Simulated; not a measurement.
# SrNbO3: what a guessed cell relaxes into, part 4 of 4

Where does this trial cell of SrNbO3 go when cell and atoms are let free, and does the end survive a random kick?

DFT PBE, scalar-relativistic, plane waves, PAW. The steps go on from the part before.

## Step 6: Random kick, then relaxation

Atoms are moved at random (σ = 0.1 Å a coordinate) and the cell is strained at random (σ = 1.5 % a component).

The input, input.yaml:

```yaml
crystal:
  lattice:
    - [0.0515882491, 4.2057370487, -0.0303010839]
    - [0.0378130724, -0.0303010839, 4.0064342797]
    - [7.9889246582, 0.1031764982, 0.0756261449]
  atoms:
    - { symbol: Sr, position: [-0.0115005327, 0.9970498591, 0.0100000632] }
    - { symbol: Sr, position: [-0.022218935, 0.0229634773, 0.5104784748] }
    - { symbol: Nb, position: [0.5273915101, 0.4874455637, 0.258045564] }
    - { symbol: Nb, position: [0.5335264294, 0.4939782948, 0.7528993117] }
    - { symbol: O, position: [1.0128088307, 0.5226853732, 0.2281322783] }
    - { symbol: O, position: [-0.0120823546, 0.4987570795, 0.7540434789] }
    - { symbol: O, position: [0.4636224461, 0.5429821498, -7.71748e-05] }
    - { symbol: O, position: [0.5403852629, 0.4453696985, 0.4890990873] }
    - { symbol: O, position: [0.5020541933, -0.0197568079, 0.2586149494] }
    - { symbol: O, position: [0.4660131499, 1.008525312, 0.7387639672] }
basis:
  ecutwfc: 420
kpoints:
  mp_grid: { grid: [6, 6, 4] }
hamiltonian:
  xc: pbe
scf:
  occupations: { method: gaussian, width: 0.2 }
  lower_state_search: "off"
output:
  forces: true
  stress: true
  eigenvalues: true
relax:
  adjacent_minimum: "off"
  f_tol: 0.025
  max_steps: 60
  cell: { stress_tol: 0.25 }
```

Run with:

```console
$ dft run input.yaml --threads 1 --pin off --max-ram 2560MiB --backend cpu --events-out ev --progress --plain --runs-dir out
```

Log:

```text
Warning: RAYON_NUM_THREADS=1 ignored (pool sized by the plan → 1); use --threads N
Engine: dft, x86_64-unknown-linux-gnu
Pseudopotentials: kind: paw
Pseudopotential: Sr, paw, valence charge 10, recommended cutoff 420 eV (normal), Sr.paw
Pseudopotential: Nb, paw, valence charge 13, recommended cutoff 420 eV (normal), Nb.paw
Pseudopotential: O, paw, valence charge 6, recommended cutoff 420 eV (normal), O.paw
Functional definition: PBE
  parameter kappa = 0.804
  parameter beta = 0.06672455060314922
  exchange = pbe_x(kappa = kappa, mu = beta*pi^2/3)
  correlation = pbe_c(beta = beta)
Crystal: 10 atoms, lattice volume = 134.573 Å³
Basis set: ecut = 420 eV, 2625 PW (Γ), exchange–correlation on 60×54×108 points (8 copies of the dense FFT grid, shifted against one another)
Bands: 51, of which v1, the nominal top of the filled ones, is band 41 counted from 1 (40 counted from 0)
Symmetry: 1 space group operations
Space group: P1 (ITA 1), of the structure as read, at distance tolerance 5.1e-5 Å
k-points: 76 of 144 (time reversal used)
Non-local potential: Sr, projectors of the file, l = 0: 3, l = 1: 2, l = 2: 2
Non-local potential: Nb, projectors of the file, l = 0: 3, l = 1: 2, l = 2: 2, l = 3: 1
Non-local potential: O, projectors of the file, l = 0: 2, l = 1: 2, l = 2: 1
PAW form: soft (Blöchl's): semilocal exchange-correlation on the pseudo side does not see the compensation charge
PAW one-centre angular grid: Sr, 110 points (default); XC on 64 Gauss nodes
PAW one-centre angular grid: Nb, 590 points (default); XC on 64 Gauss nodes
PAW one-centre angular grid: O, 110 points (default); XC on 64 Gauss nodes
Initial density: superposition of atomic densities (neutral atoms: chi_scale 0, normalization atom), corrected by the library's trained network
Initial wavefunctions: pseudopotential atomic-orbital guess
Functional: x = pbe(κ = 0.804, μ = 0.2195149727645171), c = pbe(β = 0.06672455060314922)
SCF iter   1: F=—  HF=-19609.729072 eV  |F-HF|=—  |Δ(HF+E_count)|=         —  Δρ=3.78e-3  dr2=1.37e-2  ethr=1.77e-3  ⟨swp⟩=10.0  Hψ=19447  notcnv=0
preconditioner: auto → Kerker (q_TF=auto, 2.512 Å⁻¹)  [metal: Δε(μ)=0.007 eV  Ē_g=12.970 eV  σ=0.200 eV  W_gap=0.02  n_scr=38 (ndim 8)  ℏωp=25.2 eV  f_vac=0.002  D(μ)=3.23/eV (n_scr^D=16)]
SCF iter   2: F=—  HF=-19609.729238 eV  |F-HF|=—  |Δ(HF+E_count)|=   1.65e-4  Δρ=1.96e-3  dr2=4.57e-3  ethr=1.67e-5  ⟨swp⟩=2.2  Hψ=6178  notcnv=0
SCF iter   3: F=—  HF=-19609.729286 eV  |F-HF|=—  |Δ(HF+E_count)|=   4.84e-5  Δρ=5.09e-4  dr2=1.02e-3  ethr=5.57e-6  ⟨swp⟩=2.3  Hψ=5592  notcnv=0
SCF iter   4: F=—  HF=-19609.729187 eV  |F-HF|=—  |Δ(HF+E_count)|=   9.88e-5  Δρ=2.12e-4  dr2=4.13e-4  ethr=1.24e-6  ⟨swp⟩=1.3  Hψ=3864  notcnv=0
SCF iter   5: F=—  HF=-19609.729117 eV  |F-HF|=—  |Δ(HF+E_count)|=   7.04e-5  Δρ=1.20e-4  dr2=8.57e-5  ethr=5.04e-7  ⟨swp⟩=2.6  Hψ=5278  notcnv=0
SCF iter   6: F=—  HF=-19609.729028 eV  |F-HF|=—  |Δ(HF+E_count)|=   8.87e-5  Δρ=4.52e-5  dr2=9.73e-6  ethr=1.05e-7  ⟨swp⟩=2.0  Hψ=5106  notcnv=0
SCF iter   7: F=—  HF=-19609.729027 eV  |F-HF|=—  |Δ(HF+E_count)|=   8.80e-7  Δρ=2.06e-5  dr2=1.58e-6  ethr=1.19e-8  ⟨swp⟩=2.0  Hψ=4957  notcnv=0
SCF iter   8: F=—  HF=-19609.729027 eV  |F-HF|=—  |Δ(HF+E_count)|=   1.60e-7  Δρ=1.14e-5  dr2=4.17e-7  ethr=1.92e-9  ⟨swp⟩=2.0  Hψ=5176  notcnv=0
SCF iter   9: F=-19609.729027 eV  HF=-19609.729027 eV  |F-HF|=4.36e-8  |Δ(HF+E_count)|=   5.47e-8  Δρ=4.23e-6  dr2=7.03e-8  ethr=1.22e-10  ⟨swp⟩=11.9  Hψ=20782  notcnv=0
SCF 1 converged in 9 iterations: F = -19609.729027 eV  dr2 = 7.03e-8
relax step   1: F+E_penalty+E_count = -19609.72902715 eV  Δ(F+E_penalty+E_count) = +0.000e0 eV  max|allowed force component| = 3.228e0 eV/Å  Δτ_max = 0.0000 Å  P = +2.992 GPa  Ω = 134.573 Å³  (9 SCF iters, dr2 threshold 1.00e-7 eV, accepted)
Crystal: 10 atoms, lattice volume = 136.966 Å³
Basis set: ecut = 420 eV, 2687 PW (Γ), exchange–correlation on 60×54×108 points (8 copies of the dense FFT grid, shifted against one another)
Initial density: handed on by an earlier stage of this run
Initial wavefunctions: those handed on with the density
iter 1 solved again at ethr=1.52e-3 eV; its pass at ethr=3.10e-3 eV (dr2=1.25e0 eV) is discarded
SCF iter   1: F=—  HF=-19610.841433 eV  |F-HF|=—  |Δ(HF+E_count)|=         —  Δρ=2.21e-2  dr2=1.26e0  ethr=1.52e-3  ⟨swp⟩=1.0  Hψ=23373  notcnv=0
preconditioner: auto → Kerker (q_TF=auto, 2.505 Å⁻¹)  [metal: Δε(μ)=0.030 eV  Ē_g=12.971 eV  σ=0.200 eV  W_gap=0.08  n_scr=38 (ndim 8)  ℏωp=25.0 eV  f_vac=0.005  D(μ)=2.55/eV (n_scr^D=16)]
SCF iter   2: F=—  HF=-19610.737701 eV  |F-HF|=—  |Δ(HF+E_count)|=   1.04e-1  Δρ=1.18e-2  dr2=4.61e-1  ethr=1.52e-3  ⟨swp⟩=1.0  Hψ=3876  notcnv=0
SCF iter   3: F=—  HF=-19610.676201 eV  |F-HF|=—  |Δ(HF+E_count)|=   6.15e-2  Δρ=2.57e-3  dr2=2.11e-2  ethr=5.62e-4  ⟨swp⟩=1.7  Hψ=4172  notcnv=0
SCF iter   4: F=—  HF=-19610.673565 eV  |F-HF|=—  |Δ(HF+E_count)|=   2.64e-3  Δρ=1.36e-3  dr2=4.87e-3  ethr=2.57e-5  ⟨swp⟩=2.1  Hψ=5985  notcnv=0  defer=5
SCF iter   5: F=—  HF=-19610.673146 eV  |F-HF|=—  |Δ(HF+E_count)|=   4.19e-4  Δρ=4.64e-4  dr2=7.17e-4  ethr=5.94e-6  ⟨swp⟩=2.0  Hψ=5225  notcnv=0  defer=6
SCF iter   6: F=—  HF=-19610.674128 eV  |F-HF|=—  |Δ(HF+E_count)|=   9.82e-4  Δρ=1.74e-4  dr2=1.59e-4  ethr=8.74e-7  ⟨swp⟩=2.5  Hψ=6408  notcnv=0  defer=6
SCF iter   7: F=—  HF=-19610.674119 eV  |F-HF|=—  |Δ(HF+E_count)|=   9.44e-6  Δρ=7.36e-5  dr2=3.93e-5  ethr=1.94e-7  ⟨swp⟩=2.3  Hψ=5540  notcnv=0  defer=6
SCF iter   8: F=—  HF=-19610.674115 eV  |F-HF|=—  |Δ(HF+E_count)|=   4.13e-6  Δρ=4.31e-5  dr2=7.33e-6  ethr=4.79e-8  ⟨swp⟩=2.1  Hψ=5495  notcnv=0  defer=6
SCF iter   9: F=—  HF=-19610.674114 eV  |F-HF|=—  |Δ(HF+E_count)|=   8.31e-7  Δρ=2.11e-5  dr2=1.31e-6  ethr=8.93e-9  ⟨swp⟩=2.0  Hψ=5142  notcnv=0  defer=6
SCF iter  10: F=-19610.674114 eV  HF=-19610.674114 eV  |F-HF|=2.15e-7  |Δ(HF+E_count)|=   1.42e-7  Δρ=6.08e-6  dr2=2.98e-7  ethr=1.22e-9  ⟨swp⟩=12.4  Hψ=17697  notcnv=0
SCF 2 converged in 10 iterations: F = -19610.674114 eV  dr2 = 2.98e-7
relax step   2: F+E_penalty+E_count = -19610.67411371 eV  Δ(F+E_penalty+E_count) = -9.451e-1 eV  max|allowed force component| = 1.522e0 eV/Å  Δτ_max = 0.1928 Å  P = -1.670 GPa  Ω = 136.966 Å³  energy of the carried Pulay correction = -7.723e-3 eV  (10 SCF iters, dr2 threshold 1.00e-6 eV, accepted)
Crystal: 10 atoms, lattice volume = 133.900 Å³
Basis set: ecut = 420 eV, 2623 PW (Γ), exchange–correlation on 60×54×108 points (8 copies of the dense FFT grid, shifted against one another)
iter 1 solved again at ethr=5.50e-4 eV; its pass at ethr=3.10e-3 eV (dr2=4.51e-1 eV) is discarded
SCF iter   1: F=—  HF=-19611.015639 eV  |F-HF|=—  |Δ(HF+E_count)|=         —  Δρ=9.98e-3  dr2=4.52e-1  ethr=5.50e-4  ⟨swp⟩=1.0  Hψ=21373  notcnv=0
preconditioner: auto → Kerker (q_TF=auto, 2.514 Å⁻¹)  [metal: Δε(μ)=0.037 eV  Ē_g=13.116 eV  σ=0.200 eV  W_gap=0.10  n_scr=38 (ndim 8)  ℏωp=25.3 eV  f_vac=0.003  D(μ)=2.83/eV (n_scr^D=16)]
SCF iter   2: F=—  HF=-19610.994691 eV  |F-HF|=—  |Δ(HF+E_count)|=   2.09e-2  Δρ=5.35e-3  dr2=1.78e-1  ethr=5.50e-4  ⟨swp⟩=1.0  Hψ=3876  notcnv=0
SCF iter   3: F=—  HF=-19610.979812 eV  |F-HF|=—  |Δ(HF+E_count)|=   1.49e-2  Δρ=1.40e-3  dr2=1.05e-2  ethr=2.17e-4  ⟨swp⟩=1.0  Hψ=3876  notcnv=0
SCF iter   4: F=—  HF=-19610.978283 eV  |F-HF|=—  |Δ(HF+E_count)|=   1.53e-3  Δρ=8.14e-4  dr2=2.18e-3  ethr=1.28e-5  ⟨swp⟩=2.5  Hψ=5720  notcnv=0
SCF iter   5: F=—  HF=-19610.977918 eV  |F-HF|=—  |Δ(HF+E_count)|=   3.65e-4  Δρ=2.92e-4  dr2=3.04e-4  ethr=2.66e-6  ⟨swp⟩=2.2  Hψ=5269  notcnv=0
SCF iter   6: F=—  HF=-19610.979130 eV  |F-HF|=—  |Δ(HF+E_count)|=   1.21e-3  Δρ=1.00e-4  dr2=2.29e-5  ethr=3.71e-7  ⟨swp⟩=2.0  Hψ=5732  notcnv=0
SCF iter   7: F=—  HF=-19610.979135 eV  |F-HF|=—  |Δ(HF+E_count)|=   4.52e-6  Δρ=4.39e-5  dr2=3.96e-6  ethr=2.79e-8  ⟨swp⟩=2.0  Hψ=5681  notcnv=0
SCF iter   8: F=-19610.979135 eV  HF=-19610.979135 eV  |F-HF|=4.86e-7  |Δ(HF+E_count)|=   3.47e-7  Δρ=1.93e-5  dr2=9.04e-7  ethr=1.22e-9  ⟨swp⟩=12.6  Hψ=20332  notcnv=0
SCF 3 converged in 8 iterations: F = -19610.979135 eV  dr2 = 9.04e-7
relax step   3: F+E_penalty+E_count = -19610.97913469 eV  Δ(F+E_penalty+E_count) = -3.050e-1 eV  max|allowed force component| = 7.629e-1 eV/Å  Δτ_max = 0.1056 Å  P = +0.698 GPa  Ω = 133.900 Å³  energy of the carried Pulay correction = +2.193e-3 eV  (8 SCF iters, dr2 threshold 1.00e-6 eV, accepted)
[... 13 lines left out ...]
relax step   4: F+E_penalty+E_count = -19611.07884781 eV  Δ(F+E_penalty+E_count) = -9.971e-2 eV  max|allowed force component| = 5.586e-2 eV/Å  Δτ_max = 0.1231 Å  P = -0.040 GPa  Ω = 134.045 Å³  energy of the carried Pulay correction = +1.720e-3 eV  (8 SCF iters, dr2 threshold 1.00e-6 eV, accepted)
[... 12 lines left out ...]
relax step   5: F+E_penalty+E_count = -19611.07985655 eV  Δ(F+E_penalty+E_count) = -1.009e-3 eV  max|allowed force component| = 1.585e-3 eV/Å  Δτ_max = 0.0216 Å  P = +0.003 GPa  Ω = 134.009 Å³  energy of the carried Pulay correction = +1.839e-3 eV  (7 SCF iters, dr2 threshold 1.95e-7 eV, accepted)
Basis set: ecut = 420 eV, 2619 PW (Γ), exchange–correlation on 60×60×120 points (8 copies of the dense FFT grid, shifted against one another)
Initial wavefunctions: pseudopotential atomic-orbital guess (no wavefunctions were taken with the density)
iter 1 solved again at ethr=6.96e-7 eV; its pass at ethr=3.10e-3 eV (dr2=5.71e-4 eV) is discarded
SCF iter   1: F=—  HF=-19611.083470 eV  |F-HF|=—  |Δ(HF+E_count)|=         —  Δρ=2.84e-4  dr2=1.13e-5  ethr=6.96e-7  ⟨swp⟩=3.6  Hψ=28142  notcnv=0
preconditioner: auto → Kerker (q_TF=auto, 2.514 Å⁻¹)  [metal: Δε(μ)=0.035 eV  Ē_g=13.106 eV  σ=0.200 eV  W_gap=0.10  n_scr=38 (ndim 8)  ℏωp=25.3 eV  f_vac=0.003  D(μ)=2.70/eV (n_scr^D=16)]
SCF iter   2: F=—  HF=-19611.083689 eV  |F-HF|=—  |Δ(HF+E_count)|=   2.19e-4  Δρ=1.49e-4  dr2=3.14e-6  ethr=1.38e-8  ⟨swp⟩=2.0  Hψ=7002  notcnv=0
SCF iter   3: F=—  HF=-19611.083740 eV  |F-HF|=—  |Δ(HF+E_count)|=   5.15e-5  Δρ=8.02e-6  dr2=6.36e-8  ethr=3.83e-9  ⟨swp⟩=2.0  Hψ=6240  notcnv=0
SCF iter   4: F=—  HF=-19611.083740 eV  |F-HF|=—  |Δ(HF+E_count)|=   3.12e-8  Δρ=3.55e-6  dr2=2.98e-8  ethr=7.75e-11  ⟨swp⟩=1.4  Hψ=4408  notcnv=0
SCF iter   5: F=—  HF=-19611.083740 eV  |F-HF|=—  |Δ(HF+E_count)|=  8.88e-10  Δρ=1.75e-6  dr2=3.77e-9  ethr=3.64e-11  ⟨swp⟩=2.5  Hψ=6393  notcnv=0
SCF iter   6: F=-19611.083740 eV  HF=-19611.083740 eV  |F-HF|=4.80e-10  |Δ(HF+E_count)|=  8.37e-10  Δρ=6.22e-7  dr2=6.42e-10  ethr=3.05e-12  ⟨swp⟩=12.2  Hψ=16794  notcnv=0
SCF 6 converged in 6 iterations: F = -19611.083740 eV  dr2 = 6.42e-10
relax step   6: F+E_penalty+E_count = -19611.08374016 eV  Δ(F+E_penalty+E_count) = -3.884e-3 eV  max|allowed force component| = 1.625e-3 eV/Å  Δτ_max = 0.0000 Å  P = +0.025 GPa  Ω = 134.009 Å³  stress off target by 2.29e-1 GPa  SCF on the basis re-selected at this cell (its energy is not comparable with the rows above)  (6 SCF iters)
basis re-selected at this cell: Δ(F+E_penalty+E_count) = -3.884e-3 eV, ΔP = +0.022 GPa vs the last step (what re-selecting the basis moved, of the pressure what is left beyond the Pulay correction that the steps carried, after the strain that the cell walked since its last selection, with what the two solves' SCF thresholds leave and, on support functions, any second-order correction that the steps lacked; it is no measure of the basis error at this ecutwfc). The dense FFT grid was sized anew with the basis: this SCF ran on 30×30×60 points, the steps before it on 30×27×54, so part of this shift can come from that change (see relax.cell in the input reference). This SCF's stress stands 2.29e-1 GPa from its target on what of the cell is left free (relax.cell.stress_tol is 2.50e-1 GPa) and its largest allowed force component is 1.62e-3 eV/Å (relax.f_tol is 2.50e-2 eV/Å): within both
SCF converged after 6 iterations
Free energy (F): -19611.083740 eV
Harris-Foulkes:  -19611.083740 eV  (|F-HF|=4.80e-10)
Internal energy: -19611.029836 eV  (E = F + TS)
E sigma→0 (E₀):  -19611.056788 eV
Entropy (-TS):   -0.053904 eV (-5.390 meV/atom)
Fermi energy:    13.197910 eV
--- Per-component energies (eV) ---
  E_band       = -349.428980
  E_kinetic    = 2334.430133
  E_local      = -4945.151933  (includes V_loc(G=0)·N_el)
  E_nonlocal   = 923.903801
  E_hartree    = 1582.715306
  E_xc         = -1144.824881
  E_vxc        = -1320.721103  (∫ρ·V_xc dr)
  E_paw        = -12481.963900  (= ΣΔE_a)
  E_vpaw       = -507.335306  (= ΣTr[D̂ρ^β])
  E_aug_tail   = 0.014744  (compensation charges beyond the density's cutoff)
  E_ewald      = -5880.153107
  E_smearing   = -0.053904  (= −TS)
  E_closure    = -0.000000  (closes the sum)
  Σ components = -19611.083740   (vs F -19611.083740, Δ=0.00e0)
--- Forces (eV/Å), atoms counted from 1 ---
  atom   1  Sr    -0.00120251    -0.00081090     0.00046049
  atom   2  Sr    -0.00074575     0.00116928    -0.00052661
  atom   3  Nb    -0.00064944     0.00027986    -0.00011972
  atom   4  Nb    -0.00117760     0.00104196    -0.00000316
  atom   5  O      0.00032970    -0.00022857    -0.00045828
  atom   6  O      0.00014869     0.00014304     0.00023057
  atom   7  O      0.00043052    -0.00074966    -0.00007062
  atom   8  O      0.00011735    -0.00049087     0.00037251
  atom   9  O      0.00112155    -0.00012501     0.00020265
  atom  10  O      0.00162435    -0.00023017    -0.00008673
  max |Σ_I F_I| component: 3.14e-6 eV/Å
--- Stress (GPa, compression-positive) ---
        0.121277      -0.082659      -0.083202
       -0.082659      -0.173646       0.048018
       -0.083202       0.048018       0.127055
  P = ⅓ Tr σ = 0.0249 GPa (0.249 kbar)
--- Band table (eV; the first three rows and the last of 76) ---
  k-point 0: bands = ["-43.4645", "-43.4625", "-23.2683", "-23.2585", "-19.7972", "-19.6553", "-19.6394", "-19.6368", "-19.6341", "-19.6314", "-7.4573", "-7.2428", "-6.7353", "-6.6876", "-6.6605", "-5.9236", "-5.2380", "-5.2368", "-5.2310", "-5.2137", "-5.2124", "-4.7968", "5.2890", "7.3318", "7.3339", "7.4457", "7.5388", "7.5481", "7.5482", "7.5554", "7.5789", "7.9740", "8.5993", "8.6049", "8.6355", "9.0486", "9.0534", "9.2465", "9.2549", "9.2586", "12.0848", "12.0935", "12.0961", "12.3652", "14.6362", "14.6372", "14.8981", "15.0195", "15.0481", "16.0604", "16.0615"]
  k-point 1: bands = ["-43.4642", "-43.4628", "-23.2668", "-23.2599", "-19.7770", "-19.6766", "-19.6386", "-19.6360", "-19.6349", "-19.6322", "-7.4119", "-7.2343", "-6.6853", "-6.6800", "-6.6645", "-6.0813", "-5.2345", "-5.2332", "-5.2173", "-5.2160", "-5.1556", "-4.8512", "5.6637", "7.3241", "7.3613", "7.3653", "7.5167", "7.5238", "7.5818", "7.6636", "7.6709", "8.0596", "8.4030", "8.4079", "8.5252", "8.7588", "9.0644", "9.0692", "9.1934", "9.1971", "12.1246", "12.3208", "12.4982", "12.5022", "14.2580", "14.2598", "15.1961", "15.2708", "15.2829", "16.0532", "16.0653"]
  k-point 2: bands = ["-43.4635", "-43.4635", "-23.2634", "-23.2634", "-19.7273", "-19.7273", "-19.6367", "-19.6367", "-19.6341", "-19.6341", "-7.3049", "-7.3048", "-6.6743", "-6.6741", "-6.4239", "-6.4238", "-5.2259", "-5.2259", "-5.2246", "-5.2246", "-4.9934", "-4.9934", "6.5530", "6.5531", "7.4382", "7.4383", "7.4444", "7.4445", "7.9959", "7.9960", "8.0005", "8.0007", "8.0106", "8.0108", "8.2805", "8.2807", "9.1136", "9.1138", "9.1182", "9.1183", "12.2192", "12.2193", "13.3881", "13.3882", "13.3912", "13.3913", "15.7375", "15.7376", "15.8350", "15.8352", "16.0879"]
  k-point 75: bands = ["-43.4598", "-43.4597", "-23.2399", "-23.2398", "-19.7722", "-19.7721", "-19.7675", "-19.7675", "-19.7199", "-19.7198", "-6.4426", "-6.4425", "-6.1651", "-6.1649", "-6.1632", "-6.1630", "-5.2965", "-5.2964", "-5.0588", "-5.0587", "-5.0573", "-5.0573", "5.2784", "5.2785", "5.4624", "5.4625", "5.6746", "5.6747", "6.3483", "6.3483", "6.3577", "6.3578", "6.8027", "6.8028", "9.0718", "9.0719", "9.0720", "9.0722", "9.6448", "9.6450", "15.0579", "15.0579", "15.0688", "15.0690", "15.6582", "15.6583", "16.4980", "16.4981", "17.3876", "17.3878", "17.3941"]
--- Relaxed structure (5 steps of the walk, 5 accepted, 1 SCFs on fresh bases) ---
  F+E_penalty+E_count = -19611.08374016 eV   max|allowed force component| = 1.625e-3 eV/Å   (the final SCF, on the basis selected at the relaxed cell)
  cell:  # Å, volume = 134.0087 Å³
    - [0.0027057391744449433, 4.069838548110501, -0.0016108167999011394]
    - [0.002715484976502487, -0.0015774115182431402, 4.065126782212766]
    - [8.099949785265617, 0.0056390566061916446, 0.005702777189199704]
  atoms:
    - { symbol: Sr, position: [0.0001232969070866064, 0.9999202328604406, 9.703737840934082e-5] }
    - { symbol: Sr, position: [-0.00020281073732971212, 9.567488071586809e-5, 0.5000869260453399] }
    - { symbol: Nb, position: [0.5000180444908873, 0.5000131602738381, 0.2499962601550505] }
    - { symbol: Nb, position: [0.4999756213256569, 0.4999856945059884, 0.7499975714506012] }
    - { symbol: O, position: [1.000023922794728, 0.5000329443578676, 0.24997541842099505] }
    - { symbol: O, position: [-1.472734663059361e-5, 0.49997378294486716, 0.7499822589433651] }
    - { symbol: O, position: [0.5000166648500388, 0.5000143703116184, -1.5132308705612048e-5] }
    - { symbol: O, position: [0.5000424377627724, 0.49996811935580787, 0.49998617979299387] }
    - { symbol: O, position: [0.5000306367001462, 9.411472035766074e-6, 0.24995144824092935] }
    - { symbol: O, position: [0.499986913352644, 0.9999866090368215, 0.749942031881022] }
```

It took 6.9 min on 1 thread of Intel Xeon at 2.70GHz, shared host; peak memory 0.65 GiB.

The steps of the relaxation:

```csv
step,energy from step 1 (eV/cell),largest force component (eV/Å),pressure (GPa),volume (Å³)
1,0.0000,3.2277,2.99,134.57
2,-0.9451,1.5217,-1.67,136.97
3,-1.2501,0.7629,0.70,133.90
4,-1.3498,0.0559,-0.04,134.05
5,-1.3508,0.0016,0.00,134.01
6,-1.3547,0.0016,0.02,134.01
```

Step 1 is the start. Step 6 repeats the geometry before it on a plane-wave basis chosen anew for that cell, so its energy need not be comparable with the rows above.

|  | before | after | change |
| --- | --- | --- | --- |
| a (Å) | 4.206 | 4.070 | -3.2 % |
| b (Å) | 4.007 | 4.065 | +1.5 % |
| c (Å) | 7.990 | 8.100 | +1.4 % |
| α (°) | 88.92 | 89.92 | +1.1 % |
| β (°) | 88.56 | 89.92 | +1.5 % |
| γ (°) | 90.84 | 90.04 | -0.9 % |
| volume (Å³/atom) | 13.46 | 13.40 | -0.4 % |
| shortest distance (Å) | 1.853 | 2.025 | +9.3 % |
| space group (0.01 Å) | P1 | C2/m | changed |

Against the unmoved cell on the same mesh the energy changed by -0.1 meV/atom and the volume by -0.0 %. At a tolerance of 0.1 Å, which suits this loose relaxation, its space group is Pm-3m.

## Step 7: What came out

What follows sums up all 4 parts. Changes of volume or cell count from the first structure of part 1.

```
                                                              quantity                                                                      value
                                symmetry at the end (tolerance 0.05 Å)                                                space group Pm-3m (No. 221)
                                                     conventional cell  a = 4.062 Å, b = 4.062 Å, c = 4.062 Å, α = 90.00°, β = 90.00°, γ = 90.00°
                                                                volume                                                              13.40 Å³/atom
energy over the elements (uncorrected; H, N, O, F and Cl as molecules)                                                              -2.82 eV/atom
                                                       gap on the mesh                                                               none (metal)
```

In words: The symmetry goes from space group Cmmm (No. 65) to space group Pm-3m (No. 221), and the volume per atom grows by 3.2 % from the first guess. A negative formation energy is needed for stability but isn't enough; other structures and compounds were not set against it here. It survived the kick, though modes of other wave vectors, which need another repeat, weren't probed. Some metallic runs here have no spin polarisation while others do, so their energies compare only roughly. Other magnetic orders were not searched.
